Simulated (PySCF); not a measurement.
# AsH3: NMR shifts at several levels of theory

How much do the NMR shifts of AsH3 (`[AsH3]`) depend on the level of theory, and what does each level cost?

The runs use PySCF 2.14.0, with density-fitted response routines of our own; the level of theory stands in each step. All values are computed, except where a source is named. Atoms are numbered from 0 throughout.

### 1 Starting geometry

4 atoms, charge 0, multiplicity 1; geometry from: PBE0-D3(BJ)/def2-SVP.

Bonds of the start (Å): As0–H1 1.53, As0–H2 1.53, As0–H3 1.53.

### 2 NMR shieldings: HF/pcSseg-1

Job settings and geometry (Å):

```
{"job": {"kind": "nmr", "xc": "HF", "basis": "pcSseg-1", "pop": false}, "charge": 0, "multiplicity": 1}
As     0.010451    -0.010415     0.625258
H     -0.754189    -1.008518    -0.237795
H     -0.497253     1.170038    -0.196088
H      1.261461    -0.141555    -0.237085
```

With the program's defaults for keys left out, this is: GIAO HF/pcSseg-1 NMR shielding, non-relativistic, gas phase.

Log:

```text
final grid: 29192 points
cycle   1  E = -2235.6523542898  dE = -1.142e+00  |g| = 3.717e-01  |ddm| = 1.648e+00
cycle   2  E = -2235.6658006069  dE = -1.345e-02  |g| = 1.595e-01  |ddm| = 2.243e-01
cycle   3  E = -2235.6677846424  dE = -1.984e-03  |g| = 3.020e-02  |ddm| = 9.232e-02
cycle   4  E = -2235.6680911026  dE = -3.065e-04  |g| = 6.741e-03  |ddm| = 3.988e-02
cycle   5  E = -2235.6681228542  dE = -3.175e-05  |g| = 1.055e-03  |ddm| = 1.669e-02
cycle   6  E = -2235.6681238079  dE = -9.536e-07  |g| = 2.078e-04  |ddm| = 3.804e-03
cycle   7  E = -2235.6681238456  dE = -3.779e-08  |g| = 3.350e-05  |ddm| = 7.982e-04
cycle   8  E = -2235.6681238464  dE = -7.235e-10  |g| = 6.253e-06  |ddm| = 1.134e-04
converged SCF energy = -2235.6681238464

GIAO shielding tensors (ppm)
atom      isotropic    diamagn.    paramagn.     s11        s22        s33       span
  0 As    1982.827    2875.727    -892.900   1927.933   2010.258   2010.291     82.359
  1 H       29.142      28.898       0.244     22.516     23.583     41.328     18.813
  2 H       29.142      28.896       0.246     22.515     23.582     41.328     18.812
  3 H       29.142      28.894       0.247     22.515     23.582     41.328     18.813
```

Wall time 0.3 s (1 thread, shared host).

The references, computed at this level on geometries of the same kind, shield at (ppm): ¹H TMS 31.69, ⁷⁵As AsH3 1983. Their shielding less the atom's gives the shift. The references are single molecules in the gas phase. Shifts against hydride references such as AlH4− lie on their own scale. This molecule is itself the reference for ⁷⁵As, where its shift is zero by definition. Atoms listed in one row are averaged.

```
     atoms             environment  σ (ppm)  δ (ppm)
H1, H2, H3  hydrogen on an arsenic    29.14     2.54
       As0   arsenic bonded to 3 H     1983        0
```

### 3 Shielding tensors: PBE/pcSseg-1

Job settings and geometry (Å):

```
{"job": {"kind": "nmr", "xc": "PBE", "basis": "pcSseg-1", "pop": false}, "charge": 0, "multiplicity": 1}
As     0.010451    -0.010415     0.625258
H     -0.754189    -1.008518    -0.237795
H     -0.497253     1.170038    -0.196088
H      1.261461    -0.141555    -0.237085
```

Level: GIAO PBE/pcSseg-1 NMR shielding, non-relativistic, gas phase.

Log:

```text
coarse grid: 4312 points
cycle   1  E = -2237.0781890589  dE = -9.478e-01  |g| = 8.266e-01  |ddm| = 1.668e+00
cycle   2  E = -2237.0795080147  dE = -1.319e-03  |g| = 6.670e-01  |ddm| = 4.092e-01
cycle   3  E = -2237.1018092599  dE = -2.230e-02  |g| = 1.121e-01  |ddm| = 3.050e-01
cycle   4  E = -2237.1028834336  dE = -1.074e-03  |g| = 2.796e-02  |ddm| = 1.566e-01
cycle   5  E = -2237.1031392941  dE = -2.559e-04  |g| = 2.579e-03  |ddm| = 5.096e-02
cycle   6  E = -2237.1031421520  dE = -2.858e-06  |g| = 2.208e-04  |ddm| = 3.581e-03
final grid: 29192 points
cycle   7  E = -2237.0894547222  dE = -2.375e-06  |g| = 1.652e-03  |ddm| = 4.455e-03
cycle   8  E = -2237.0894545619  dE =  1.603e-07  |g| = 2.019e-03  |ddm| = 3.036e-03
cycle   9  E = -2237.0894549648  dE = -4.029e-07  |g| = 1.598e-04  |ddm| = 1.838e-03
cycle  10  E = -2237.0894549683  dE = -3.468e-09  |g| = 3.854e-05  |ddm| = 1.714e-04
cycle  11  E = -2237.0894549688  dE = -5.548e-10  |g| = 7.457e-06  |ddm| = 5.265e-05
converged SCF energy = -2237.0894549688

GIAO shielding tensors (ppm)
atom      isotropic    diamagn.    paramagn.     s11        s22        s33       span
  0 As    1871.141    2875.274   -1004.133   1782.164   1915.582   1915.675    133.511
  1 H       28.943      28.303       0.640     22.443     23.570     40.815     18.372
  2 H       28.942      28.301       0.641     22.443     23.570     40.814     18.372
  3 H       28.942      28.299       0.643     22.443     23.570     40.815     18.372
```

Run time: 1.4 s. Hardware: 1 thread, shared host.

This run: δ As0 0, H1 2.25 ppm (means over like atoms).

### 4 NMR shieldings: KT2/pcSseg-1

Job settings and geometry (Å):

```
{"job": {"kind": "nmr", "xc": "KT2", "basis": "pcSseg-1", "pop": false}, "charge": 0, "multiplicity": 1}
As     0.010451    -0.010415     0.625258
H     -0.754189    -1.008518    -0.237795
H     -0.497253     1.170038    -0.196088
H      1.261461    -0.141555    -0.237085
```

Method: GIAO KT2/pcSseg-1 NMR shielding, non-relativistic, gas phase.

Log:

```text
coarse grid: 4312 points
cycle   1  E = -2246.3902730279  dE = -9.363e-01  |g| = 4.043e-01  |ddm| = 1.595e+00
cycle   2  E = -2246.3939008339  dE = -3.628e-03  |g| = 1.604e-01  |ddm| = 3.932e-01
cycle   3  E = -2246.3960571151  dE = -2.156e-03  |g| = 3.829e-02  |ddm| = 1.770e-01
cycle   4  E = -2246.3963133714  dE = -2.563e-04  |g| = 9.798e-03  |ddm| = 5.391e-02
cycle   5  E = -2246.3963472531  dE = -3.388e-05  |g| = 1.428e-03  |ddm| = 1.441e-02
cycle   6  E = -2246.3963475689  dE = -3.158e-07  |g| = 1.762e-04  |ddm| = 2.181e-03
final grid: 29192 points
cycle   7  E = -2246.3726945404  dE = -4.373e-06  |g| = 7.487e-04  |ddm| = 4.543e-03
cycle   8  E = -2246.3726945333  dE =  7.086e-09  |g| = 7.745e-04  |ddm| = 2.163e-03
cycle   9  E = -2246.3726946532  dE = -1.199e-07  |g| = 2.023e-04  |ddm| = 1.191e-03
cycle  10  E = -2246.3726946565  dE = -3.324e-09  |g| = 2.408e-05  |ddm| = 1.087e-04
cycle  11  E = -2246.3726946567  dE = -1.855e-10  |g| = 3.186e-06  |ddm| = 3.993e-05
converged SCF energy = -2246.3726946567

GIAO shielding tensors (ppm)
atom      isotropic    diamagn.    paramagn.     s11        s22        s33       span
  0 As    1919.924    2879.641    -959.717   1833.616   1963.038   1963.117    129.502
  1 H       28.981      28.411       0.571     22.510     23.604     40.829     18.320
  2 H       28.981      28.408       0.572     22.509     23.604     40.829     18.320
  3 H       28.981      28.407       0.574     22.509     23.604     40.829     18.320
```

Run time: 1.4 s. Hardware: 1 thread, shared host.

In short: δ As0 0, H1 2.20 ppm (means over like atoms).

### 5 Nuclear shieldings: KT3/pcSseg-1

Job settings and geometry (Å):

```
{"job": {"kind": "nmr", "xc": "KT3", "basis": "pcSseg-1", "pop": false}, "charge": 0, "multiplicity": 1}
As     0.010451    -0.010415     0.625258
H     -0.754189    -1.008518    -0.237795
H     -0.497253     1.170038    -0.196088
H      1.261461    -0.141555    -0.237085
```

With the program's defaults for keys left out, this is: GIAO KT3/pcSseg-1 NMR shielding, non-relativistic, gas phase.

Log:

```text
coarse grid: 4312 points
cycle   1  E = -2245.8408859306  dE = -9.433e-01  |g| = 3.832e-01  |ddm| = 1.613e+00
cycle   2  E = -2245.8444637667  dE = -3.578e-03  |g| = 1.211e-01  |ddm| = 4.205e-01
cycle   3  E = -2245.8459647758  dE = -1.501e-03  |g| = 3.034e-02  |ddm| = 1.981e-01
cycle   4  E = -2245.8462071724  dE = -2.424e-04  |g| = 1.386e-02  |ddm| = 6.939e-02
cycle   5  E = -2245.8462559237  dE = -4.875e-05  |g| = 9.902e-04  |ddm| = 1.898e-02
cycle   6  E = -2245.8462561162  dE = -1.926e-07  |g| = 1.600e-04  |ddm| = 1.378e-03
final grid: 29192 points
cycle   7  E = -2245.8270617086  dE = -5.136e-06  |g| = 2.032e-03  |ddm| = 4.863e-03
cycle   8  E = -2245.8270617317  dE = -2.306e-08  |g| = 1.303e-03  |ddm| = 1.002e-03
cycle   9  E = -2245.8270618195  dE = -8.784e-08  |g| = 3.719e-04  |ddm| = 8.399e-04
cycle  10  E = -2245.8270618334  dE = -1.383e-08  |g| = 5.584e-05  |ddm| = 4.249e-04
cycle  11  E = -2245.8270618344  dE = -1.037e-09  |g| = 4.020e-06  |ddm| = 1.114e-04
cycle  12  E = -2245.8270618344  dE = -1.273e-11  |g| = 7.197e-07  |ddm| = 6.626e-06
converged SCF energy = -2245.8270618344

GIAO shielding tensors (ppm)
atom      isotropic    diamagn.    paramagn.     s11        s22        s33       span
  0 As    1879.944    2879.424    -999.480   1803.749   1917.998   1918.085    114.336
  1 H       29.172      28.699       0.473     22.797     23.941     40.777     17.980
  2 H       29.171      28.697       0.474     22.797     23.941     40.777     17.980
  3 H       29.171      28.695       0.476     22.797     23.940     40.777     17.980
```

Wall time 3 s (1 thread, shared host).

This run: δ As0 0, H1 2.15 ppm (means over like atoms).

### 6 Shielding tensors: B3LYP/pcSseg-1

Job settings and geometry (Å):

```
{"job": {"kind": "nmr", "xc": "B3LYP", "basis": "pcSseg-1", "pop": false}, "charge": 0, "multiplicity": 1}
As     0.010451    -0.010415     0.625258
H     -0.754189    -1.008518    -0.237795
H     -0.497253     1.170038    -0.196088
H      1.261461    -0.141555    -0.237085
```

Method: GIAO B3LYP/pcSseg-1 NMR shielding, non-relativistic, gas phase.

Log:

```text
coarse grid: 4312 points
cycle   1  E = -2237.4750132707  dE = -9.860e-01  |g| = 7.071e-01  |ddm| = 1.641e+00
cycle   2  E = -2237.4786737838  dE = -3.661e-03  |g| = 5.020e-01  |ddm| = 2.966e-01
cycle   3  E = -2237.4911862728  dE = -1.251e-02  |g| = 8.136e-02  |ddm| = 2.320e-01
cycle   4  E = -2237.4917425990  dE = -5.563e-04  |g| = 1.401e-02  |ddm| = 9.123e-02
cycle   5  E = -2237.4918017745  dE = -5.918e-05  |g| = 9.426e-04  |ddm| = 2.465e-02
cycle   6  E = -2237.4918021250  dE = -3.505e-07  |g| = 1.393e-04  |ddm| = 1.283e-03
final grid: 29192 points
cycle   7  E = -2237.4796592814  dE = -1.757e-06  |g| = 1.381e-03  |ddm| = 3.563e-03
cycle   8  E = -2237.4796592440  dE =  3.743e-08  |g| = 1.545e-03  |ddm| = 2.374e-03
cycle   9  E = -2237.4796594557  dE = -2.118e-07  |g| = 4.930e-05  |ddm| = 1.218e-03
cycle  10  E = -2237.4796594560  dE = -2.751e-10  |g| = 1.359e-05  |ddm| = 5.115e-05
converged SCF energy = -2237.4796594560

GIAO shielding tensors (ppm)
atom      isotropic    diamagn.    paramagn.     s11        s22        s33       span
  0 As    1863.780    2874.955   -1011.176   1785.093   1903.085   1903.160    118.067
  1 H       29.093      28.579       0.515     22.632     23.755     40.893     18.260
  2 H       29.093      28.576       0.517     22.632     23.755     40.892     18.260
  3 H       29.093      28.575       0.518     22.632     23.755     40.892     18.260
```

Wall time 1.4 s (1 thread, shared host).

Key values: δ As0 0, H1 2.29 ppm (means over like atoms).

### 7 Nuclear shieldings: mPW1PW91/pcSseg-1

Job settings and geometry (Å):

```
{"job": {"kind": "nmr", "xc": "mPW1PW91", "basis": "pcSseg-1", "pop": false}, "charge": 0, "multiplicity": 1}
As     0.010451    -0.010415     0.625258
H     -0.754189    -1.008518    -0.237795
H     -0.497253     1.170038    -0.196088
H      1.261461    -0.141555    -0.237085
```

Method: GIAO mPW1PW91/pcSseg-1 NMR shielding, non-relativistic, gas phase.

Log:

```text
coarse grid: 4312 points
cycle   1  E = -2237.6026073018  dE = -9.997e-01  |g| = 6.500e-01  |ddm| = 1.639e+00
cycle   2  E = -2237.6068716036  dE = -4.264e-03  |g| = 4.299e-01  |ddm| = 2.603e-01
cycle   3  E = -2237.6159824574  dE = -9.111e-03  |g| = 7.296e-02  |ddm| = 1.948e-01
cycle   4  E = -2237.6164037452  dE = -4.213e-04  |g| = 1.109e-02  |ddm| = 7.139e-02
cycle   5  E = -2237.6164394601  dE = -3.571e-05  |g| = 7.651e-04  |ddm| = 1.826e-02
cycle   6  E = -2237.6164396823  dE = -2.222e-07  |g| = 1.416e-04  |ddm| = 1.052e-03
final grid: 29192 points
cycle   7  E = -2237.6054244566  dE = -1.606e-06  |g| = 1.539e-03  |ddm| = 5.050e-03
cycle   8  E = -2237.6054244459  dE =  1.067e-08  |g| = 1.574e-03  |ddm| = 2.256e-03
cycle   9  E = -2237.6054246448  dE = -1.989e-07  |g| = 6.852e-05  |ddm| = 1.139e-03
cycle  10  E = -2237.6054246453  dE = -4.711e-10  |g| = 1.348e-05  |ddm| = 5.479e-05
converged SCF energy = -2237.6054246453

GIAO shielding tensors (ppm)
atom      isotropic    diamagn.    paramagn.     s11        s22        s33       span
  0 As    1897.453    2876.208    -978.755   1813.505   1939.388   1939.467    125.962
  1 H       28.955      28.436       0.519     22.396     23.516     40.953     18.557
  2 H       28.955      28.434       0.521     22.396     23.516     40.952     18.556
  3 H       28.955      28.432       0.522     22.396     23.516     40.953     18.557
```

Run time: 1.1 s. Hardware: 1 thread, shared host.

This run: δ As0 0, H1 2.36 ppm (means over like atoms).

[end of part 1 of 2]
